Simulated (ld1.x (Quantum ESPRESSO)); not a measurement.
# An RRKJ potential for Ga, from input to tests

Task: generate the file, and judge it by its errors in other configurations, its logarithmic derivatives, its ghosts and its cutoff.

Method: ld1.x (Quantum ESPRESSO) 7.5, LDA (PW92), scalar-relativistic.

## Step 1: The design

Typed settings, in words:

* element: gallium (Ga, Z = 31)
* type: norm-conserving RRKJ (Kleinman–Bylander form)
* frozen core: [Ar] 3d10
* valence charge: 3
* reference configuration: 4s1.75 4p1.25
* partial waves: 4s (bound): rc 1.75 bohr; 4p (bound): rc 2.25 bohr; 4d channel at -0.15 Ry: rc 2.05 bohr
* local potential: all-electron potential smoothed inside 1.40 bohr (lloc = -2)
* core correction: a·sin(br)/r model core, default radius (core density twice the valence density)

The nodes and maxima of the atom's own shells, from an earlier all-electron run, set the scale for the radii.

All-electron outer shells of the reference configuration (LDA (PW92), scalar-relativistic, ld1.x):

```json
{"shell": "3p", "level (eV)": "-99.16", "outermost node (bohr)": "0.24", "outermost maximum (bohr)": "0.56"}
{"shell": "3d", "level (eV)": "-19.90", "outermost node (bohr)": "–", "outermost maximum (bohr)": "0.53"}
{"shell": "4s", "level (eV)": "-9.47", "outermost node (bohr)": "0.81", "outermost maximum (bohr)": "1.87"}
{"shell": "4p", "level (eV)": "-2.94", "outermost node (bohr)": "0.87", "outermost maximum (bohr)": "2.50"}
```

## Step 2: Generating the potential

Input file Ga.in:

```
 &input
   title='Ga', zed=31., rel=1, dft='PW', iswitch=3,
   config='[Ar] 3d10 4s1.75 4p1.25 4d-2',
   nld=3, rlderiv=2.45, eminld=-3.0, emaxld=5.0, deld=0.02
 /
 &inputp
   pseudotype=2, tm=.false., rho0=0.005, lloc=-2, rcloc=1.40,
   nlcc=.true.,
   file_pseudopw='Ga.UPF', file_wfcaegen='ae.wfc', file_wfcncgen='nc.wfc', file_beta='beta', file_chi='chi'
 /
3
4S  1  0   1.75   0.00  1.75  1.75  0.0
4P  2  1   1.25   0.00  2.25  2.25  0.0
4D  3  2  -2.00  -0.15  2.05  2.05  0.0
 &test
   configts(1)='4s1.75 4p1.25'
 /
```

Run with:

```
ld1.x < Ga.in > Ga.out
```

What the program wrote to Ga.out (without the banner and most projector matrices):

```text
     Program LD1 v.7.5
     --------------------------- All-electron run ----------------------------

     Ga
     scalar relativistic calculation

     atomic number is 31.00
     dft =PW   lsd =0 sic =0 latt =0  beta=0.20 tr2=1.0E-14
     Exchange-correlation= PW
                           (   1   4   0   0   0   0   0)
     mesh =1205 r(mesh) = 101.09016 a.u. xmin = -7.00 dx = 0.01250
     1 Ry =  13.60569312 eV, c = 137.03599908

     n l     nl                  e(Ry)          e(Ha)          e(eV)
     1 0     1S 1( 2.00)      -750.5082      -375.2541    -10211.1837
     2 0     2S 1( 2.00)       -92.6483       -46.3242     -1260.5449
     2 1     2P 1( 6.00)       -80.7525       -40.3763     -1098.6941
     3 0     3S 1( 2.00)       -10.8733        -5.4366      -147.9384
     3 1     3P 1( 6.00)        -7.2883        -3.6441       -99.1620
     3 2     3D 1(10.00)        -1.4624        -0.7312       -19.8972
     4 0     4S 1( 1.75)        -0.6958        -0.3479        -9.4663
     4 1     4P 1( 1.25)        -0.2159        -0.1080        -2.9377

     final scf error:  7.5E-15 reached in  26 iterations

     Etot =   -3882.124470 Ry,   -1941.062235 Ha,  -52818.994198 eV

     Ekin =    3946.581374 Ry,    1973.290687 Ha,   53695.975065 eV
     Encl =   -9360.334120 Ry,   -4680.167060 Ha, -127353.833568 eV
     Eh   =    1676.804506 Ry,     838.402253 Ha,   22814.087535 eV
     Exc  =    -145.176230 Ry,     -72.588115 Ha,   -1975.223229 eV

     normalization and overlap integrals

     s(1S/1S) =  1.000000  <r> =   0.0487  <r2> =    0.0032  r(max) =   0.0319
     s(2S/2S) =  1.000000  <r> =   0.2182  <r2> =    0.0562  r(max) =   0.1833
     s(2P/2P) =  1.000000  <r> =   0.1909  <r2> =    0.0447  r(max) =   0.1464
     s(3S/3S) =  1.000000  <r> =   0.6531  <r2> =    0.4929  r(max) =   0.5647
     s(3P/3P) =  1.000000  <r> =   0.6799  <r2> =    0.5459  r(max) =   0.5647
     s(3D/3D) =  1.000000  <r> =   0.8101  <r2> =    0.8615  r(max) =   0.5305
     s(4S/4S) =  1.000000  <r> =   2.3160  <r2> =    6.2416  r(max) =   1.8748
     s(4P/4P) =  1.000000  <r> =   3.3199  <r2> =   13.2673  r(max) =   2.4993

     ------------------------ End of All-electron run ------------------------

     --------------------- Generating NC pseudopotential ---------------------

      Generating local potential from pseudized AE potential:
      Matching radius rcloc =   1.4000
      Enforcing V''(0)=0 (lloc=-2)

      Local pseudo, rcloc= 1.406 Estimated cut-off energy=    16.05 Ry

      Computing core charge for nlcc:

       r > 1.55 : true rho core
       r < 1.55 : rho core = a sin(br)/r    a=   2.78  b=   1.71

      Integrated core pseudo-charge :   3.42

      Wfc   4S  rcut= 1.761  Estimated cut-off energy=       14.03 Ry
      Using 4 Bessel functions for this wfc, rho(0) = 0.005
      This function has    0 nodes for 0 < r <    1.761

      Wfc   4P  rcut= 2.261  Estimated cut-off energy=       33.75 Ry
      This function has    0 nodes for 0 < r <    2.261

      Wfc   4D  rcut= 2.046  Estimated cut-off energy=       52.07 Ry
      This function has    0 nodes for 0 < r <    2.046

     ------------------- End of pseudopotential generation -------------------

     [... the all-electron block is printed once more ...]


     Computing logarithmic derivative in   2.45293
     Computing logarithmic derivative in   2.45293
     Computing the partial wave expansion
     R is outside the sphere for l=    0 j= 0.00
     R is outside the sphere for l=    1 j= 0.00
     R is outside the sphere for l=    2 j= 0.00

     ---------------------- Testing the pseudopotential ----------------------

     Ga
     scalar relativistic calculation

     atomic number is 31.00   valence charge is  3.00
     dft =PW   lsd =0 sic =0 latt =0  beta=0.20 tr2=1.0E-14
     mesh =1205 r(mesh) = 101.09016 xmin = -7.00 dx = 0.01250

     n l     nl             e AE (Ry)        e PS (Ry)    De AE-PS (Ry)
     1 0     4S   1( 1.75)       -0.69576       -0.69576        0.00000
     2 1     4P   1( 1.25)       -0.21591       -0.21591        0.00000

     eps = 2.9E-16  iter =  3

     Etot =   -3882.124470 Ry,   -1941.062235 Ha,  -52818.994198 eV
     Etotps =    -7.224388 Ry,      -3.612194 Ha,     -98.292802 eV

     Ekin =       1.575022 Ry,       0.787511 Ha,      21.429263 eV
     Encl =      -8.201566 Ry,      -4.100783 Ha,    -111.587986 eV
     Ehrt =       3.010627 Ry,       1.505314 Ha,      40.961669 eV
     Ecxc =      -4.649739 Ry,      -2.324869 Ha,     -63.262921 eV
     (Ecc =      -2.962652 Ry,      -1.481326 Ha,     -40.308935 eV)
     Epseu=       1.041268 Ry,       0.520634 Ha,      14.167172 eV

     ---------------------- End of pseudopotential test ----------------------
```

Run time: 1.2 s. Hardware: 1 thread of Neoverse-V2, shared host. (Generation and the later configuration tests together.)

Partial waves on a coarse radial grid (AE all-electron, PS pseudo):

| r (bohr) | 4p AE | 4p PS |
| --- | --- | --- |
| 0.113 | 0.1286 | 0.0012 |
| 0.225 | 0.0138 | 0.0052 |
| 0.338 | -0.1400 | 0.0130 |
| 0.450 | -0.2109 | 0.0257 |
| 0.563 | -0.2026 | 0.0448 |
| 0.675 | -0.1453 | 0.0711 |
| 0.788 | -0.0636 | 0.1053 |
| 0.900 | 0.0248 | 0.1464 |
| 1.013 | 0.1124 | 0.1938 |
| 1.125 | 0.1930 | 0.2446 |
| 1.238 | 0.2658 | 0.2970 |
| 1.350 | 0.3288 | 0.3477 |
| 1.463 | 0.3833 | 0.3951 |
| 1.575 | 0.4287 | 0.4367 |
| 1.688 | 0.4666 | 0.4722 |
| 1.800 | 0.4971 | 0.5008 |
| 1.913 | 0.5213 | 0.5234 |
| 2.025 | 0.5398 | 0.5406 |
| 2.138 | 0.5533 | 0.5534 |
| 2.250 | 0.5623 | 0.5623 |
| 2.363 | 0.5676 | 0.5676 |
| 2.475 | 0.5696 | 0.5696 |
| 2.588 | 0.5686 | 0.5686 |
| 2.700 | 0.5653 | 0.5653 |
| 2.813 | 0.5597 | 0.5597 |
| 2.925 | 0.5525 | 0.5525 |

(Continued in part 2 of 2.)
